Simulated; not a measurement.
# Ca2YbEuS4: the cost of one run

Program: an electronic-structure code. Level of theory: DFT PBEsol+U (U_eff = 6 eV on Eu 4f, 6 eV on Yb 4f), scalar-relativistic, plane waves, PAW. These are calculated values, not measurements.

## Step 1: The starting structure

The cell holds 16 atoms (Ca4Eu2S8Yb2): a = 8.038 Å, b = 8.038 Å, c = 8.038 Å, α = 60.05°, β = 60.05°, γ = 60.05°.

Coordinates:

```
CELL_PARAMETERS angstrom
-4.02221 2.32222 -6.56032
4.02221 2.32222 -6.56032
0.00000 -4.64445 -6.56032
ATOMIC_POSITIONS crystal
Ca 0.50069 0.00036 0.50163
Ca 0.99917 0.50285 0.49288
Ca 0.49830 0.50197 0.00106
Ca 0.99817 0.00018 0.00321
Eu 0.99906 0.49808 0.99626
Eu 0.49578 0.99995 0.00545
Yb 0.00181 0.99601 0.50251
Yb 0.49874 0.49993 0.49916
S 0.75333 0.25082 0.75527
S 0.25396 0.75386 0.75131
S 0.75629 0.75345 0.25344
S 0.26001 0.24793 0.26082
S 0.24597 0.74689 0.24711
S 0.74354 0.24947 0.24412
S 0.24322 0.24709 0.74617
S 0.74985 0.74078 0.74832
```

The host was relaxed before at PBEsol+U (U_eff = 6 eV on Eu 4f): a = 4.072 Å, b = 4.072 Å, c = 19.926 Å, α = 90.00°, β = 90.00°, γ = 120.00° (conventional cell), 23.849 Å³/atom.

Earlier runs gave the end members, each relaxed in this structure and run in this supercell:

```csv
all sites taken by,free energy (eV),volume (Å³/atom),gap on the mesh (eV)
Eu,-48945.883,23.849,0.95
Yb,-68993.976,22.129,1.09
```

## Step 2: 2 Eu, 2 Yb, cell and atoms relaxed

input.yaml reads:

```yaml
crystal:
  lattice:
    - [-4.022210246, 2.3222241666, -6.5603152502]
    - [4.022210246, 2.3222241666, -6.5603152502]
    - [0.0, -4.6444483381, -6.5603152485]
  atoms:
    - { symbol: Ca, position: [0.5006899864, 0.0003629702, 0.501633704] }
    - { symbol: Ca, position: [-0.0008312049, 0.5028486529, 0.4928813066] }
    - { symbol: Ca, position: [0.4983004231, 0.5019725171, 0.0010615628] }
    - { symbol: Ca, position: [-0.0018279021, 0.0001841026, 0.0032089649] }
    - { symbol: Eu, position: [-0.0009375921, 0.4980782699, -0.0037404807], spin: 7.0 }
    - { symbol: Eu, position: [0.4957837123, -5.40151e-05, 0.0054490878], spin: -7.0 }
    - { symbol: Yb, position: [0.0018087846, -0.0039875189, 0.5025115422] }
    - { symbol: Yb, position: [0.4987400353, 0.4999262265, 0.4991609522] }
    - { symbol: S, position: [0.7533297803, 0.2508238325, 0.755266378] }
    - { symbol: S, position: [0.2539592814, 0.753859645, 0.7513107866] }
    - { symbol: S, position: [0.7562909902, 0.753453905, 0.2534433929] }
    - { symbol: S, position: [0.260010481, 0.2479332822, 0.2608231122] }
    - { symbol: S, position: [0.2459740028, 0.7468946794, 0.2471118452] }
    - { symbol: S, position: [0.7435399259, 0.2494701768, 0.2441219985] }
    - { symbol: S, position: [0.2432172896, 0.2470949821, 0.7461652328] }
    - { symbol: S, position: [0.7498532497, 0.7407844305, 0.7483206492] }
basis:
  ecutwfc: 420
kpoints:
  mp_grid: { grid: [3, 3, 3] }
hamiltonian:
  xc: pbesol
  hubbard:
    sites:
      - { species: Eu, l: f, u_eff: 6.0 }
      - { species: Yb, l: f, u_eff: 6.0 }
scf:
  occupations: { method: gaussian, width: 0.02 }
  lower_state_search: "off"
output:
  forces: true
  stress: true
  eigenvalues: true
  populations: true
  hubbard: { sites: [{ species: Eu, l: f }, { species: Yb, l: f }] }
  write_density: true
  write_potential: true
  elf: true
  volumetric_format: npy
magnetization:
  spin_polarized: true
relax:
  adjacent_minimum: "off"
  f_tol: 0.03
  max_steps: 45
  cell: { stress_tol: 0.2 }
```

Launch:

```
$ dft run input.yaml --threads 8 --pin off --max-ram 14336MiB --backend cpu --events-out ev --progress --plain --runs-dir out
```

Q: Estimate wall time and peak memory on 8 threads of Intel Xeon 6975P-C (Granite Rapids), shared host.

About 88 s, with a peak of 2.6 GiB.
